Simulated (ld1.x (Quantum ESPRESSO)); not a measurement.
**Pseudopotential generation for actinium: PAW, LDA (PW92)**

Do these settings give a usable potential? It is generated, then checked for transferability, scattering, ghosts and hardness.

Program: ld1.x (Quantum ESPRESSO) 7.5. Reference atom: LDA (PW92), scalar-relativistic, spherical and spin-unpolarised. All values are calculated.

## (1) Starting point

The settings as typed:

| Property | Result |
| --- | --- |
| element | actinium (Ac, Z = 89) |
| type | PAW |
| frozen core | [Xe] 4f14 5d10 |
| valence charge | 11 |
| reference configuration | 6s2 6p6 6d1 7s2 7p0 |
| partial waves | 6s (bound): rcut 2.10, rcutus 2.75 bohr; 7s (bound): rcut 2.10, rcutus 2.75 bohr; 6p (bound): rcut 3.05, rcutus 3.70 bohr; 7p (bound, empty): rcut 3.05, rcutus 3.70 bohr; 6d (bound): rcut 4.10, rcutus 4.75 bohr; 6d channel at 0.3 Ry: rcut 4.10, rcutus 4.75 bohr; 5f channel at -0.1 Ry: rcut 4.65, rcutus 5.10 bohr |
| local potential | all-electron potential smoothed inside 2.95 bohr (lloc = -1) |
| core correction | Bessel-smoothed model core inside 1.90 bohr |
| augmentation charge | BESSEL, radius 1.70 bohr |

An earlier all-electron run gives the scale for the radii.

All-electron outer shells of the reference configuration (LDA (PW92), scalar-relativistic, ld1.x):

```json
{"shell": "5d", "level (eV)": "-80.18", "outermost node (bohr)": "0.45", "outermost maximum (bohr)": "0.86"}
{"shell": "6s", "level (eV)": "-40.83", "outermost node (bohr)": "0.83", "outermost maximum (bohr)": "1.45"}
{"shell": "6p", "level (eV)": "-20.25", "outermost node (bohr)": "0.95", "outermost maximum (bohr)": "1.75"}
{"shell": "7s", "level (eV)": "-4.09", "outermost node (bohr)": "1.90", "outermost maximum (bohr)": "3.71"}
{"shell": "6d", "level (eV)": "-2.37", "outermost node (bohr)": "1.17", "outermost maximum (bohr)": "2.65"}
{"shell": "7p", "level (eV)": "-1.25", "outermost node (bohr)": "2.40", "outermost maximum (bohr)": "5.27"}
{"shell": "5f", "level (eV)": "-0.12", "outermost node (bohr)": "0.47", "outermost maximum (bohr)": "1.27"}
```

## (2) The generation run

Ac.in

```
 &input
   title='Ac', zed=89., rel=1, dft='PW', iswitch=3,
   config='[Rn] 5f-2 6d1 7s2 7p0',
   nld=4, rlderiv=5.55, eminld=-5.0, emaxld=5.0, deld=0.02
 /
 &inputp
   pseudotype=3, lpaw=.true., tm=.true., lloc=-1, rcloc=2.95,
   nlcc=.true., new_core_ps=.true., rcore=1.90,
   which_augfun='BESSEL', rmatch_augfun=1.70,
   file_pseudopw='Ac.UPF', file_wfcaegen='ae.wfc', file_wfcncgen='nc.wfc', file_beta='beta', file_chi='chi', file_wfcusgen='us.wfc'
 /
7
6S  1  0   2.00   0.00  2.10  2.75  0.0
7S  2  0   2.00   0.00  2.10  2.75  0.0
6P  2  1   6.00   0.00  3.05  3.70  0.0
7P  3  1   0.00   0.00  3.05  3.70  0.0
6D  3  2   1.00   0.00  4.10  4.75  0.0
6D  3  2   0.00   0.30  4.10  4.75  0.0
5F  4  3  -2.00  -0.10  4.65  5.10  0.0
 &test
   configts(1)='6s2 6p6 6d1 7s2 7p0'
 /
```

Started as:

```
$ ld1.x < Ac.in > Ac.out
```

Output in Ac.out (without the banner and most projector matrices):

```text
     Program LD1 v.7.5

     !!!!!!!!!!!!!!!!!!! WARNING !!!!!!!!!!!!!!!!!!!!!!!
     Message from routine ld1_readin:
     US requires at least two energies per channel 5F
     !!!!!!!!!!!!!!!!!!!!!!!!!!!!!!!!!!!!!!!!!!!!!!!!!!!
     --------------------------- All-electron run ----------------------------

     Ac
     scalar relativistic calculation

     atomic number is 89.00
     dft =PW   lsd =0 sic =0 latt =0  beta=0.20 tr2=1.0E-14
     Exchange-correlation= PW
                           (   1   4   0   0   0   0   0)
     mesh =1289 r(mesh) = 100.62127 a.u. xmin = -7.00 dx = 0.01250
     1 Ry =  13.60569312 eV, c = 137.03599908

     n l     nl                  e(Ry)          e(Ha)          e(eV)
     1 0     1S 1( 2.00)     -7867.5877     -3933.7939   -107043.9839
     2 0     2S 1( 2.00)     -1452.5056      -726.2528    -19762.3460
     2 1     2P 1( 6.00)     -1219.6417      -609.8209    -16594.0707
     3 0     3S 1( 2.00)      -362.1811      -181.0906     -4927.7254
     3 1     3P 1( 6.00)      -297.0084      -148.5042     -4041.0053
     4 0     4S 1( 2.00)       -89.9269       -44.9634     -1223.5178
     4 1     4P 1( 6.00)       -68.6168       -34.3084      -933.5786
     3 2     3D 1(10.00)      -237.6313      -118.8157     -3233.1389
     5 0     5S 1( 2.00)       -19.3206        -9.6603      -262.8708
     5 1     5P 1( 6.00)       -12.8700        -6.4350      -175.1048
     4 2     4D 1(10.00)       -46.2298       -23.1149      -628.9887
     6 0     6S 1( 2.00)        -3.0009        -1.5005       -40.8297
     5 2     5D 1(10.00)        -5.8932        -2.9466       -80.1805
     4 3     4F 1(14.00)       -22.1270       -11.0635      -301.0525
     6 1     6P 1( 6.00)        -1.4884        -0.7442       -20.2510
     6 2     6D 1( 1.00)        -0.1744        -0.0872        -2.3733
     7 0     7S 1( 2.00)        -0.3003        -0.1501        -4.0856
     7 1     7P 1( 0.00)        -0.0919        -0.0460        -1.2504

     final scf error:  3.0E-15 reached in  36 iterations

     Etot =  -51381.616917 Ry,  -25690.808458 Ha, -699082.511934 eV

     Ekin =   59686.456352 Ry,   29843.228176 Ha,  812075.608722 eV
     Encl = -129474.395451 Ry,  -64737.197726 Ha,-1761588.891793 eV
     Eh   =   19269.979047 Ry,    9634.989524 Ha,  262181.421401 eV
     Exc  =    -863.656865 Ry,    -431.828432 Ha,  -11750.650265 eV

     normalization and overlap integrals

     s(1S/1S) =  1.000000  <r> =   0.0143  <r2> =    0.0003  r(max) =   0.0086
     s(2S/2S) =  1.000000  <r> =   0.0602  <r2> =    0.0043  r(max) =   0.0510
     s(2P/2P) =  1.000000  <r> =   0.0556  <r2> =    0.0038  r(max) =   0.0428
     s(3S/3S) =  1.000000  <r> =   0.1553  <r2> =    0.0276  r(max) =   0.1439
     s(3P/3P) =  1.000000  <r> =   0.1588  <r2> =    0.0293  r(max) =   0.1457
     s(4S/4S) =  1.000000  <r> =   0.3378  <r2> =    0.1288  r(max) =   0.3203
     s(4P/4P) =  1.000000  <r> =   0.3628  <r2> =    0.1494  r(max) =   0.3409
     s(3D/3D) =  1.000000  <r> =   0.1443  <r2> =    0.0243  r(max) =   0.1193
     s(5S/5S) =  1.000000  <r> =   0.7135  <r2> =    0.5691  r(max) =   0.6696
     s(5P/5P) =  1.000000  <r> =   0.8046  <r2> =    0.7268  r(max) =   0.7493
     s(4D/4D) =  1.000000  <r> =   0.3776  <r2> =    0.1641  r(max) =   0.3452
     s(6S/6S) =  1.000000  <r> =   1.5964  <r2> =    2.8477  r(max) =   1.4533
     s(5D/5D) =  1.000000  <r> =   0.9611  <r2> =    1.0507  r(max) =   0.8597
     s(4F/4F) =  1.000000  <r> =   0.3788  <r2> =    0.1688  r(max) =   0.3009
     s(6P/6P) =  1.000000  <r> =   1.9751  <r2> =    4.3960  r(max) =   1.7531
     s(6D/6D) =  1.000000  <r> =   3.5377  <r2> =   14.9125  r(max) =   2.6482
     s(7S/7S) =  1.000000  <r> =   4.3036  <r2> =   20.8909  r(max) =   3.7112
     s(7P/7P) =  1.000000  <r> =   6.2100  <r2> =   43.9486  r(max) =   5.2665

     ------------------------ End of All-electron run ------------------------

     --------------------- Generating PAW atomic setup --------------------

      Generating local potential from pseudized AE potential:
      Matching radius rcloc =   2.9500

      Local pseudo, rcloc= 2.963 Estimated cut-off energy=     2.84 Ry

      Computing core charge for nlcc:

       r > 1.91 : true rho core
      Core charge pseudized with two Bessel functions
      Integrated core pseudo-charge :   6.22
      Wfc-us  6S rcutus= 2.749  Estimated cut-off energy=     7.53 Ry
      Wfc-us  7S rcutus= 2.749  Estimated cut-off energy=    15.25 Ry
      Wfc-us  6P rcutus= 3.711  Estimated cut-off energy=     6.45 Ry
      Wfc-us  7P rcutus= 3.711  Estimated cut-off energy=    12.07 Ry
      Wfc-us  6D rcutus= 4.765  Estimated cut-off energy=     5.17 Ry
      Wfc-us  6D rcutus= 4.765  Estimated cut-off energy=     9.33 Ry
      Wfc-us  5F rcutus= 5.136  Estimated cut-off energy=     5.39 Ry

     Required augmentation: BESSEL   radius:    1.700000
     Suggested rho cutoff for augmentation:  52.88 Ry

     Estimated PAW energy = -911.480546 Ryd

     The PAW screened D coefficients
     2.20162     1.91985     0.00000     0.00000     0.00000     0.00000
     0.00000
     1.91985     1.06091     0.00000     0.00000     0.00000     0.00000
     0.00000
     0.00000     0.00000    -0.67537     0.61654     0.00000     0.00000
     0.00000
     0.00000     0.00000     0.61654     0.52311     0.00000     0.00000
     0.00000
     0.00000     0.00000     0.00000     0.00000    -0.06495     0.13287
     0.00000
     0.00000     0.00000     0.00000     0.00000     0.13287     0.01105
     0.00000
     0.00000     0.00000     0.00000     0.00000     0.00000     0.00000
    -0.02991

     The PAW descreened D coefficients (US)
     0.34831    -0.46304     0.00000     0.00000     0.00000     0.00000
     0.00000
    -0.46304    -0.72194     0.00000     0.00000     0.00000     0.00000
     0.00000
     0.00000     0.00000     3.33648    -1.33732     0.00000     0.00000
     0.00000
     0.00000     0.00000    -1.33732    -2.67090     0.00000     0.00000
     0.00000
     0.00000     0.00000     0.00000     0.00000     2.42747    -0.54570
     0.00000
     0.00000     0.00000     0.00000     0.00000    -0.54570    -3.60319
     0.00000
     0.00000     0.00000     0.00000     0.00000     0.00000     0.00000
     1.09841

     ------------------- End of pseudopotential generation -------------------

     [... the all-electron block is printed once more ...]


     Computing logarithmic derivative in   5.57133
     Computing logarithmic derivative in   5.57133
     Computing the partial wave expansion
     R is outside the sphere for l=    0 j= 0.00
     R is outside the sphere for l=    0 j= 0.00
     R is outside the sphere for l=    1 j= 0.00
     R is outside the sphere for l=    1 j= 0.00
     R is outside the sphere for l=    2 j= 0.00
     R is outside the sphere for l=    2 j= 0.00
     R is outside the sphere for l=    3 j= 0.00

     ---------------------- Testing the pseudopotential ----------------------

     Ac
     scalar relativistic calculation

     atomic number is 89.00   valence charge is 11.00
     dft = SLA  PW   NOGX NOGC   lsd =0 sic =0 latt =0  beta=0.20 tr2=1.0E-14
     mesh =1289 r(mesh) = 100.62127 xmin = -7.00 dx = 0.01250

     n l     nl             e AE (Ry)        e PS (Ry)    De AE-PS (Ry)
     1 0     6S   1( 2.00)       -3.00093       -3.00090       -0.00002
     2 1     6P   1( 6.00)       -1.48842       -1.48842       -0.00001
     3 2     6D   1( 1.00)       -0.17443       -0.17445        0.00001
     2 0     7S   1( 2.00)       -0.30028       -0.30029        0.00001
     3 1     7P   1( 0.00)       -0.09191       -0.09191        0.00001

     eps = 2.5E-15  iter = 12

     Etot =  -51381.616917 Ry,  -25690.808458 Ha, -699082.511934 eV
     Etotps =  -911.480546 Ry,    -455.740273 Ha,  -12401.324595 eV

     Ekin =     123.436118 Ry,      61.718059 Ha,    1679.433937 eV
     Encl =    -217.295851 Ry,    -108.647926 Ha,   -2956.460668 eV
     Ehrt =      46.036302 Ry,      23.018151 Ha,     626.355799 eV
     Ecxc =    -863.657114 Ry,    -431.828557 Ha,  -11750.653662 eV
     (Ecc =      -7.706548 Ry,      -3.853274 Ha,    -104.852922 eV)

     ---------------------- End of pseudopotential test ----------------------
```

Wall time 3 s (1 thread of Intel Xeon 6975P-C, shared host). This counts the later configuration tests of the new file too.

Partial waves on a coarse radial grid (AE all-electron, PS pseudo):

```csv
r (bohr),7p AE,7p PS
0.255,0.0762,0.0508
0.510,-0.0817,0.1877
0.765,-0.0903,0.3686
1.020,0.0525,0.5392
1.275,0.1646,0.6492
1.530,0.2011,0.6681
1.785,0.1759,0.5923
2.040,0.1135,0.4436
2.295,0.0337,0.2589
2.550,-0.0501,0.0767
2.805,-0.1302,-0.0753
3.060,-0.2025,-0.1868
3.315,-0.2653,-0.2634
3.570,-0.3180,-0.3180
3.825,-0.3608,-0.3608
4.080,-0.3943,-0.3943
4.335,-0.4195,-0.4195
4.590,-0.4371,-0.4371
4.845,-0.4480,-0.4480
5.100,-0.4531,-0.4531
5.355,-0.4533,-0.4533
5.610,-0.4493,-0.4493
5.865,-0.4418,-0.4418
6.120,-0.4315,-0.4315
6.375,-0.4189,-0.4189
6.630,-0.4046,-0.4046
```

## (3) Configuration tests

Ac.test.in

```
 &input
   title='Ac', zed=89., rel=1, dft='PW', iswitch=2,
   config='[Rn] 5f-2 6d1 7s2 7p0'
 /
 &test
   file_pseudo='Ac.UPF', nconf=10,
   configts(1)='6s2 6p6 6d1 7s2 7p0',
   configts(2)='6s2 6p6 6d1 7s1 7p0',
   configts(3)='6s2 6p6 6d1 7s0 7p0',
   configts(4)='6s2 6p6 6d0 7s0 7p0',
   configts(5)='6s2 6p6 6d1 7s0 7p1',
   configts(6)='6s2 6p6 6d1 7s1 7p1',
   configts(7)='6s2 6p6 6d0 7s2 7p1',
   configts(8)='6s2 6p5 6d1 7s2 7p0',
   configts(9)='6s2 6p6 6d1 7s2 7p0', lsdts(9)=1,
   configts(10)='6s2 6p6 6d1 7s1 7p0', lsdts(10)=1
 /
```

Started as:

```
$ ld1.x < Ac.test.in > Ac.test.out
```

Ac.test.out, the pseudopotential blocks, shortened:

```text
     ---------------------- Testing the pseudopotential ----------------------

     Ac
     scalar relativistic calculation

     atomic number is 89.00   valence charge is 11.00
     dft =SLA  PW   NOGX NOGC   lsd =0 sic =0 latt =0  beta=0.20 tr2=1.0E-14
     mesh =1289 r(mesh) = 100.62127 xmin = -7.00 dx = 0.01250

     n l     nl             e AE (Ry)        e PS (Ry)    De AE-PS (Ry)
     1 0     6S   1( 2.00)       -3.00093       -3.00090       -0.00002
     2 1     6P   1( 6.00)       -1.48842       -1.48842       -0.00001
     3 2     6D   1( 1.00)       -0.17443       -0.17445        0.00001
     2 0     7S   1( 2.00)       -0.30028       -0.30029        0.00001
     3 1     7P   1( 0.00)       -0.09191       -0.09191        0.00001

     eps = 2.5E-15  iter = 12

     Etot =  -51381.616916 Ry,  -25690.808458 Ha, -699082.511922 eV
     Etotps =  -911.480546 Ry,    -455.740273 Ha,  -12401.324595 eV

     Ekin =     123.436118 Ry,      61.718059 Ha,    1679.433937 eV
     Encl =    -217.295851 Ry,    -108.647926 Ha,   -2956.460668 eV
     Ehrt =      46.036302 Ry,      23.018151 Ha,     626.355799 eV
     Ecxc =    -863.657114 Ry,    -431.828557 Ha,  -11750.653662 eV
     (Ecc =      -7.706548 Ry,      -3.853274 Ha,    -104.852922 eV)

     ---------------------- End of pseudopotential test ----------------------

     ---------------------- Testing the pseudopotential ----------------------

     Ac
     [...]
     n l     nl             e AE (Ry)        e PS (Ry)    De AE-PS (Ry)
     1 0     6S   1( 2.00)       -3.43066       -3.43121        0.00054
     2 1     6P   1( 6.00)       -1.91484       -1.91253       -0.00230
     3 2     6D   1( 1.00)       -0.56140       -0.55954       -0.00187
     2 0     7S   1( 1.00)       -0.65580       -0.65302       -0.00278
     3 1     7P   1( 0.00)       -0.38832       -0.38789       -0.00044

     eps = 8.5E-15  iter = 35

     Etot =  -51381.142597 Ry,  -25690.571299 Ha, -699076.058487 eV
     Etotps =  -911.007888 Ry,    -455.503944 Ha,  -12394.893757 eV
     dEtot_ae =       0.474319 Ry
     dEtot_ps =       0.472658 Ry,   Delta E=       0.001661 Ry

     [...]
     ---------------------- End of pseudopotential test ----------------------
```

8 tests gave no usable energy difference (6s2 6p6 6d1 7s0 7p0; 6s2 6p6 6d0 7s0 7p0; 6s2 6p6 6d1 7s0 7p1; 6s2 6p6 6d1 7s1 7p1; others); the test run stopped with "negative rho".

Energies count from the reference configuration 6s2 6p6 6d1 7s2 7p0; the error is all-electron less pseudo.

| valence configuration | charge | ΔE all-electron (eV) | error AE − PS (meV) |
| --- | --- | --- | --- |
| 6s2 6p6 6d1 7s1 7p0 | +1 | 6.453 | +23 |

## (4) Scattering by logarithmic derivatives

Taken from the files of the generation run. The phase is arctan(r·u′/u) with u = r·R, unwrapped, with energies in Ry. A pole is an energy at which the radial function vanishes at the test radius. The pseudo phase is shifted by a multiple of π to meet the all-electron one at the reference energy. Levels narrower than the energy grid can be missing from the poles. Left out: p, d, where the overlap operator is not positive , so their phases aren't trusted. The last column is the largest difference on the grid between −1 and +1 Ry.

```tsv
channel	radius (bohr)	reference (Ry)	poles AE	poles PS	window around the reference with phases within 0.05 rad (Ry)	largest difference near zero (rad)
s	5.57	-0.30	-3.01, -0.10, 1.71, 4.46	-3.01, -0.10, 1.71, 4.51	below 2.9	0.005
f	5.57	-0.10	0.01, 1.04, 2.79	0.13, 1.67, 3.32	below -0.1	2.492
```

Phases (rad) along the scan:

```csv
E (Ry),f AE,f PS,s AE,s PS
-5.00,1.492,1.492,1.488,1.488
-4.48,1.487,1.487,1.483,1.483
-3.96,1.482,1.482,1.477,1.477
-3.44,1.476,1.476,1.470,1.470
-2.92,1.468,1.469,-1.682,-1.682
-2.40,1.458,1.459,-1.695,-1.695
-1.88,1.445,1.446,-1.714,-1.714
-1.36,1.425,1.427,-1.748,-1.748
-0.84,1.390,1.396,-1.834,-1.834
-0.32,1.309,1.319,-4.056,-4.056
0.20,-2.028,-1.681,-4.901,-4.901
0.72,-4.490,-1.998,-6.534,-6.530
1.24,-4.792,-3.795,-7.739,-7.738
1.76,-5.637,-6.866,-7.863,-7.863
2.28,-7.733,-7.745,-7.957,-7.955
2.80,-7.855,-7.814,-8.315,-8.288
3.32,-7.946,-7.854,-10.765,-10.751
3.84,-8.424,-7.886,-10.931,-10.927
4.36,-10.835,-7.923,-10.987,-10.984
4.88,-10.953,-7.986,-11.029,-11.025
```

## (5) Plane-wave convergence, by spherical Bessel functions

A separate test, outside the generator: the pseudo-atom's Hamiltonian at the reference potential is diagonalised in spherical Bessel functions j_l(qr) that vanish at 20 bohr, with q² up to the cutoff.

No cutoffs are read. The overlap operator is not positive in p, d (lowest eigenvalue -2.333), so the test is not defined there. The ghost test is not conclusive.

## (6) What came out

| quantity | value |
| --- | --- |
| cutoffs | not determined |
| bound ghosts | not determined |
| largest test error (AE − PS) | +23 meV, for 6s2 6p6 6d1 7s1 7p0 (8 tests unsolved) |
| largest phase difference near zero energy, channels read | 2.492 rad |
| lowest eigenvalue of the overlap (Bessel basis) | -2.333 (d) |

What this shows: The overlap operator is not positive definite in p, d, so a plane-wave run would break down once the basis is large enough. By total energies transferability is good where solved: the largest error is 23 meV on 6.5 eV, for 6s2 6p6 6d1 7s1 7p0. The test run broke off, so later configurations gave nothing; the verdict rests on few tests. No cutoffs are read. Ghosts could not be judged. Of the channels read, f scatters worst near zero energy, by up to 2.49 rad. All of this concerns the isolated atom, not yet a solid.
